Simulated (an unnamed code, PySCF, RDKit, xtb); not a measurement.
# Which structure has the formula CH3Al2F?, part 2 of 2

Given the formula CH3Al2F and nothing else, which arrangement of the atoms is the most stable in the gas at 298.15 K, and what are its properties?

xtb, the unnamed code and PySCF; isolated molecules. The steps go on from the part before.

**12. Density, orbitals and dipole (PBE0/def2-TZVPD)**

File input.yaml:

```yaml
crystal:
  periodic: [false, false, false]
  atoms:
    - symbol: C
      position_ang: [0.288228, -0.515029, -0.842159]
    - symbol: Al
      position_ang: [1.442203, -0.003722, -2.395771]
    - symbol: Al
      position_ang: [-0.564179, 0.828707, 0.251084]
    - symbol: F
      position_ang: [0.292475, 1.535778, 1.493566]
    - symbol: H
      position_ang: [-0.502036, -1.169724, -1.250359]
    - symbol: H
      position_ang: [-2.020670, 1.412916, 0.010762]
    - symbol: H
      position_ang: [0.944940, -1.131466, -0.202824]
basis:
  gaussian:
    orbitals: def2-TZVPD
hamiltonian:
  xc: pbe0
output:
  forces: true
  orbitals: {seedname: orbitals}
```

Run with:

```
$ dft run input.yaml --threads 1 --pin off --max-ram 2610MiB --events-out events.jsonl --progress --plain --runs-dir runs
```

What it wrote (excerpt; [...] marks lines left out):

```text
Warning: RAYON_NUM_THREADS=1 ignored (pool sized by the plan → 1); use --threads N
Functional definition: PBE0
  name "PBE0"
[...]
1112 factors; their error is unknown
[...]
mean field -16989.81501091 eV, -624.3641855408 hartree, gradient 1.4e-5 eV, S^2 0.000000; 0 other end points of the search recorded, 0 dependent functions left out
[...]
reference -16989.81505172 eV, -624.3641870406 hartree; 22, 22 occupied and 168, 168 virtual orbitals, 1112 factors
[...]
Atom 2 at    -0.564179     0.828707     0.251084 Å, force     0.079282    -0.010693     0.053925 eV/Å
Atom 3 at     0.292475     1.535778     1.493566 Å, force    -0.101178    -0.124386    -0.200981 eV/Å
Atom 4 at    -0.502036    -1.169724    -1.250359 Å, force     0.063469     0.069396     0.005589 eV/Å
Atom 5 at    -2.020670     1.412916     0.010762 Å, force     0.085042    -0.033192     0.020383 eV/Å
Atom 6 at     0.944940    -1.131466    -0.202824 Å, force    -0.020591     0.067900    -0.056791 eV/Å
Dipole moment:    -0.083338    -0.345337    -0.261447 e Å
```

Run time: 9.6 s. Hardware: 1 thread of Arm Neoverse V1, shared host.

**13. Frequencies after a tight-binding relaxation (GFN2-xTB)**

File start.xyz:

```xyz
7
c346
C      0.288228    -0.515029    -0.842159
Al     1.442203    -0.003722    -2.395771
Al    -0.564179     0.828707     0.251084
F      0.292475     1.535778     1.493566
H     -0.502036    -1.169724    -1.250359
H     -2.020670     1.412916     0.010762
H      0.944940    -1.131466    -0.202824
```

Run with:

```
$ xtb start.xyz --gfn 2 --ohess tight
```

What it wrote (excerpt; [...] marks lines left out):

```text
[...]
         ::                     SUMMARY                     ::
         :::::::::::::::::::::::::::::::::::::::::::::::::::::
         :: total energy             -10.542584139409 Eh    ::
         :: gradient norm              0.000169182067 Eh/a0 ::
         :: HOMO-LUMO gap              2.280558571663 eV    ::
         ::.................................................::
         :: SCC energy               -10.613562015769 Eh    ::
         :: -> isotropic ES            0.047764440089 Eh    ::
         :: -> anisotropic ES          0.001899497047 Eh    ::
         :: -> anisotropic XC         -0.006038066052 Eh    ::
         :: -> dispersion             -0.003567561154 Eh    ::
         :: repulsion energy           0.070977876359 Eh    ::
         :: add. restraining           0.000000000000 Eh    ::
         :: total charge               0.000000000000 e     ::
         :::::::::::::::::::::::::::::::::::::::::::::::::::::
[...]
          | TOTAL ENERGY              -10.542584139411 Eh   |
          | TOTAL ENTHALPY            -10.503961375978 Eh   |
          | TOTAL FREE ENERGY         -10.542234601892 Eh   |
          | GRADIENT NORM               0.000169205966 Eh/α |
[...]
```

**14. Electronic excitations (TD-CAM-B3LYP/def2-SVPD)**

An in-house driver calls PySCF's response routines at TD-CAM-B3LYP/def2-SVPD; it has no typed input.

What it wrote:

```text
coarse grid: 7280 points
cycle   1  E = -624.1848052528  dE = -6.869e-03  |g| = 6.782e-01  |ddm| = 2.720e+00
cycle   2  E = -624.1331645071  dE =  5.164e-02  |g| = 9.168e-01  |ddm| = 1.255e+00
cycle   3  E = -624.2849246854  dE = -1.518e-01  |g| = 6.432e-02  |ddm| = 6.334e-01
cycle   4  E = -624.2856794592  dE = -7.548e-04  |g| = 3.751e-02  |ddm| = 1.129e-01
cycle   5  E = -624.2860466480  dE = -3.672e-04  |g| = 3.131e-03  |ddm| = 5.074e-02
cycle   6  E = -624.2860520777  dE = -5.430e-06  |g| = 5.974e-04  |ddm| = 1.484e-02
final grid: 62712 points
cycle   7  E = -624.3736994647  dE = -8.251e-06  |g| = 2.301e-03  |ddm| = 1.815e-02
cycle   8  E = -624.3736990441  dE =  4.206e-07  |g| = 2.739e-03  |ddm| = 4.534e-03
cycle   9  E = -624.3737007288  dE = -1.685e-06  |g| = 1.823e-04  |ddm| = 2.319e-03
cycle  10  E = -624.3737007339  dE = -5.057e-09  |g| = 1.159e-04  |ddm| = 2.581e-04
cycle  11  E = -624.3737007369  dE = -3.041e-09  |g| = 1.628e-05  |ddm| = 1.237e-04
cycle  12  E = -624.3737007371  dE = -2.317e-10  |g| = 4.004e-06  |ddm| = 4.628e-05
converged SCF energy = -624.3737007371

Static polarisability (au): isotropic 81.884, principal 72.315 73.574 99.763

Singlet excitations
state   eV       nm        f      main configurations
  1   3.2971    376.0   0.05799   H->L 0.95
  2   3.3796    366.9   0.07928   H->L+1 0.95
  3   4.8177    257.4   0.08582   H->L+2 0.71, H->L+3 0.24
  4   5.2869    234.5   0.31348   H->L+3 0.69, H->L+2 0.22
  5   5.9136    209.7   0.00334   H->L+4 0.84
  6   5.9344    208.9   0.01727   H-1->L 0.71, H-1->L+2 0.16
  7   6.1314    202.2   0.24615   H->L+5 0.73, H->L+7 0.11
  8   6.2947    197.0   0.02486   H-1->L+1 0.91

Triplet excitations (Tamm-Dancoff, eV): 2.0698 2.1079 4.4188
```

The roots found:

| excited state | energy (eV) | strength |
| --- | --- | --- |
| 1 | 3.297 | 0.0580 |
| 2 | 3.380 | 0.0793 |
| 3 | 4.818 | 0.0858 |
| 4 | 5.287 | 0.3135 |
| 5 | 5.914 | 0.0033 |
| 6 | 5.934 | 0.0173 |
| 7 | 6.131 | 0.2462 |
| 8 | 6.295 | 0.0249 |

**15. NMR shieldings (GIAO PBE0/pcSseg-1)**

An in-house driver calls PySCF's response routines at GIAO PBE0/pcSseg-1; it has no typed input.

What it wrote:

```text
coarse grid: 7280 points
cycle   1  E = -624.1174285423  dE =  3.631e-02  |g| = 7.447e-01  |ddm| = 2.379e+00
cycle   2  E = -623.9679124328  dE =  1.495e-01  |g| = 1.168e+00  |ddm| = 1.337e+00
cycle   3  E = -624.2296390643  dE = -2.617e-01  |g| = 6.725e-02  |ddm| = 8.713e-01
cycle   4  E = -624.2300573484  dE = -4.183e-04  |g| = 4.596e-02  |ddm| = 7.801e-02
cycle   5  E = -624.2305513345  dE = -4.940e-04  |g| = 5.187e-03  |ddm| = 4.122e-02
cycle   6  E = -624.2305593235  dE = -7.989e-06  |g| = 5.321e-04  |ddm| = 7.165e-03
final grid: 62712 points
cycle   7  E = -624.2584384600  dE = -1.327e-05  |g| = 4.536e-03  |ddm| = 1.007e-02
cycle   8  E = -624.2584325419  dE =  5.918e-06  |g| = 6.437e-03  |ddm| = 9.002e-03
cycle   9  E = -624.2584438810  dE = -1.134e-05  |g| = 3.388e-04  |ddm| = 5.561e-03
cycle  10  E = -624.2584438963  dE = -1.531e-08  |g| = 1.473e-04  |ddm| = 3.746e-04
cycle  11  E = -624.2584438994  dE = -3.077e-09  |g| = 2.951e-05  |ddm| = 9.340e-05
cycle  12  E = -624.2584438995  dE = -1.392e-10  |g| = 4.573e-06  |ddm| = 2.769e-05
converged SCF energy = -624.2584438995

GIAO shielding tensors (ppm)
atom      isotropic    diamagn.    paramagn.     s11        s22        s33       span
  0 C      119.641     259.386    -139.746     22.402    128.371    208.149    185.746
  1 Al     162.346     790.176    -627.831   -158.972   -133.500    779.509    938.481
  2 Al     369.425     794.353    -424.928    272.280    346.312    489.683    217.403
  3 F      299.099     469.956    -170.857    177.680    348.330    371.287    193.607
  4 H       30.449      31.557      -1.107     28.062     30.761     32.525      4.463
  5 H       26.423      28.036      -1.613     23.071     24.176     32.022      8.951
  6 H       30.630      31.987      -1.357     27.791     29.964     34.134      6.342
```

Isotropic shieldings, averaged over atoms that the bond graph makes equivalent (absolute, not shifts):

| atoms | shielding (ppm) |
| --- | --- |
| C1 | 119.6 |
| Al2 | 162.3 |
| Al3 | 369.4 |
| F4 | 299.1 |
| H5, H7 | 30.54 |
| H6 | 26.42 |

**16. The cation at the same geometry (PBE0/def2-TZVPD)**

input.yaml: that of step 12 with these lines changed.

```diff
@@ -18,8 +18,5 @@
 basis:
-  gaussian:
-    orbitals: def2-TZVPD
-hamiltonian:
-  xc: pbe0
-output:
-  forces: true
-  orbitals: {seedname: orbitals}
+  gaussian: {orbitals: def2-TZVPD}
+total_charge: 1
+magnetization: {spin_polarized: true, initial_magnetization: 1}
+hamiltonian: {xc: {name: PBE0}}
```

Run with:

```
$ dft run input.yaml --threads 1 --pin off --max-ram 2610MiB --events-out events.jsonl --progress --plain --runs-dir runs
```

What it wrote (excerpt; [...] marks lines left out):

```text
Warning: RAYON_NUM_THREADS=1 ignored (pool sized by the plan → 1); use --threads N
[... 2 set-up lines as earlier in the session ...]
[...]
1112 factors; their error is unknown
[...]
mean field -16981.95526093 eV, -624.0753450566 hartree, gradient 4.4e-5 eV, S^2 0.758986; 0 other end points of the search recorded, 0 dependent functions left out
reference -16981.95529941 eV, -624.0753464704 hartree; 22, 21 occupied and 168, 169 virtual orbitals, 1112 factors
Total energy: -16981.95529941 eV, -624.0753464704 hartree
```

It took 13 s on 1 thread of Arm Neoverse V1, shared host.

Difference from the parent: 7.86 eV.

**17. The anion at the same geometry (PBE0/def2-TZVPD)**

File input.yaml:

```yaml
crystal:
  periodic: [false, false, false]
  atoms:
    - {symbol: C, position_ang: [0.288228, -0.515029, -0.842159]}
    - {symbol: Al, position_ang: [1.442203, -0.003722, -2.395771]}
    - {symbol: Al, position_ang: [-0.564179, 0.828707, 0.251084]}
    - {symbol: F, position_ang: [0.292475, 1.535778, 1.493566]}
    - {symbol: H, position_ang: [-0.502036, -1.169724, -1.250359]}
    - {symbol: H, position_ang: [-2.020670, 1.412916, 0.010762]}
    - {symbol: H, position_ang: [0.944940, -1.131466, -0.202824]}
basis:
  gaussian: {orbitals: def2-TZVPD}
total_charge: -1
magnetization: {spin_polarized: true, initial_magnetization: 1}
hamiltonian: {xc: pbe0}
scf: {lower_state_search: "off"}
```

Run with:

```
$ dft run input.yaml --threads 1 --pin off --max-ram 2610MiB --events-out events.jsonl --progress --plain --runs-dir runs
```

What it wrote (excerpt; [...] marks lines left out):

```text
Warning: RAYON_NUM_THREADS=1 ignored (pool sized by the plan → 1); use --threads N
[... 2 set-up lines as earlier in the session ...]
[...]
1112 factors; their error is unknown
[...]
mean field -16990.13375778 eV, -624.3758992721 hartree, gradient 8.6e-6 eV, S^2 0.758682; 0 other end points of the search recorded, 0 dependent functions left out
reference -16990.13380967 eV, -624.3759011790 hartree; 23, 22 occupied and 167, 168 virtual orbitals, 1112 factors
Total energy: -16990.13380967 eV, -624.3759011790 hartree
Checks for a lower state left out: stability, starts, cluster_reference, orbital_swaps, neighbouring_geometries, increment
```

Run time: 15 s. Hardware: 1 thread of Arm Neoverse V1, shared host.

Parent less the species with the added electron: 0.32 eV.

**18. The triplet at the same geometry (PBE0/def2-TZVPD)**

File input.yaml:

```yaml
crystal:
  periodic: [false, false, false]
  atoms:
    - symbol: C
      position_ang: [0.288228, -0.515029, -0.842159]
    - symbol: Al
      position_ang: [1.442203, -0.003722, -2.395771]
    - symbol: Al
      position_ang: [-0.564179, 0.828707, 0.251084]
    - symbol: F
      position_ang: [0.292475, 1.535778, 1.493566]
    - symbol: H
      position_ang: [-0.502036, -1.169724, -1.250359]
    - symbol: H
      position_ang: [-2.020670, 1.412916, 0.010762]
    - symbol: H
      position_ang: [0.944940, -1.131466, -0.202824]
basis:
  gaussian:
    orbitals: def2-TZVPD
magnetization:
  spin_polarized: true
  initial_magnetization: 2
hamiltonian:
  xc: {name: PBE0}
```

Run with:

```
$ dft run input.yaml --threads 1 --pin off --max-ram 2610MiB --events-out events.jsonl --progress --plain --runs-dir runs
```

What it wrote (excerpt; [...] marks lines left out):

```text
Warning: RAYON_NUM_THREADS=1 ignored (pool sized by the plan → 1); use --threads N
[... 2 set-up lines as earlier in the session ...]
[...]
1112 factors; their error is unknown
[...]
mean field -16987.84366056 eV, -624.2917397518 hartree, gradient 1.1e-6 eV, S^2 2.003323; 3 other end points of the search recorded, 0 dependent functions left out
reference -16987.84370345 eV, -624.2917413276 hartree; 23, 21 occupied and 167, 169 virtual orbitals, 1112 factors
Total energy: -16987.84370345 eV, -624.2917413276 hartree
```

Run time: 53 s. Hardware: 1 thread of Arm Neoverse V1, shared host; peak memory 0.69 GiB.

It lies 1.97 eV above the singlet.

**19. Stability of the closed-shell solution (PBE0/def2-SVP)**

File job.py:

```python
from pyscf import gto, dft

system = gto.M(
    atom=[
    ('C', (0.288228, -0.515029, -0.842159)),
    ('Al', (1.442203, -0.003722, -2.395771)),
    ('Al', (-0.564179, 0.828707, 0.251084)),
    ('F', (0.292475, 1.535778, 1.493566)),
    ('H', (-0.502036, -1.169724, -1.250359)),
    ('H', (-2.020670, 1.412916, 0.010762)),
    ('H', (0.944940, -1.131466, -0.202824)),
],
    basis='def2-svp',
    max_memory=1860,
    verbose=3,
    spin=0,
    charge=0,
)

calc0 = dft.RKS(system, xc='pbe0')
calc0 = calc0.density_fit(auxbasis='def2-universal-jkfit')
calc0.max_cycle = 100
calc0.grids.level = 3
calc0.kernel()
if not calc0.converged:
    calc0 = calc0.newton().run(calc0.mo_coeff, calc0.mo_occ)

etot = calc0.e_tot
print('Final energy', etot)
mo_i, mo_e, stable_i, stable_e = calc0.stability(internal=True, external=True, return_status=True)
print('stable: internal', stable_i, 'external', stable_e)
```

Run with:

```
$ OMP_NUM_THREADS=1 python job.py
```

What it wrote:

```text
converged SCF energy = -624.022987233365
Final energy -624.0229872333655
<class 'pyscf.df.df_jk.DFRKS'> wavefunction is stable in the internal stability analysis
<class 'pyscf.df.df_jk.DFRKS'> wavefunction is stable in the real -> complex stability analysis
<class 'pyscf.df.df_jk.DFRKS'> wavefunction is stable in the RHF/RKS -> UHF/UKS stability analysis
stable: internal True external True
```

**20. What came out**

What follows sums up all 2 parts.

```
                                               quantity                                                                     value
                                 lowest structure found                                            [F][AlH][CH2][Al], singlet, C1
                                          next finalist                    [CH3][Al][Al][F] ‡, singlet, 15.0 kcal/mol higher in G
              share at equilibrium, among the finalists                                                                   100.0 %
                                                 funnel  54 starts, 30 minima at GFN2-xTB, 15 screening runs, 3 relaxed, 3 ranked
harmonic wavenumbers, lowest and highest (B3LYP/6-31G*)                                                          53 and 3042 cm⁻¹
                    rotational constants, same geometry                                              0.388, 0.06277, 0.05839 cm⁻¹
                        dipole moment (PBE0/def2-TZVPD)                                                                    2.12 D
                          HOMO energy (PBE0/def2-TZVPD)                                                                  -5.96 eV
                          LUMO energy (PBE0/def2-TZVPD)                                                                  -1.74 eV
                        HOMO–LUMO gap (PBE0/def2-TZVPD)                                                                   4.22 eV
             lowest excitation (TD-CAM-B3LYP/def2-SVPD)                                                       3.30 eV (f = 0.058)
           strongest of the states computed, same level                                                       5.29 eV (f = 0.313)
    lowest triplet excitation, same level, Tamm-Dancoff                                                                   2.07 eV
                             vertical ionisation energy                                                                   7.86 eV
                             vertical electron affinity                                                                   0.32 eV
                          vertical triplet less singlet                                                                  +1.97 eV
```

What this shows: The lowest structure found is `[F][AlH][CH2][Al]`. The margin of 15.0 kcal/mol over the next finalist is beyond the usual error of the last level; it says nothing of structures that weren't ranked. B3LYP/6-31G*, HF/def2-TZVP and MP2/def2-TZVP already put its bonding pattern lowest among the structures in one piece. One minimum inside the window was never screened. Lowest found is not proven lowest: the search is finite, and each finalist counts with one conformer. Patterns outside the rules of the enumeration were met only by chance.

‡ marks the bonded skeleton alone, with all bonds drawn single: no Lewis structure was assigned that passes a check against the bond lengths.
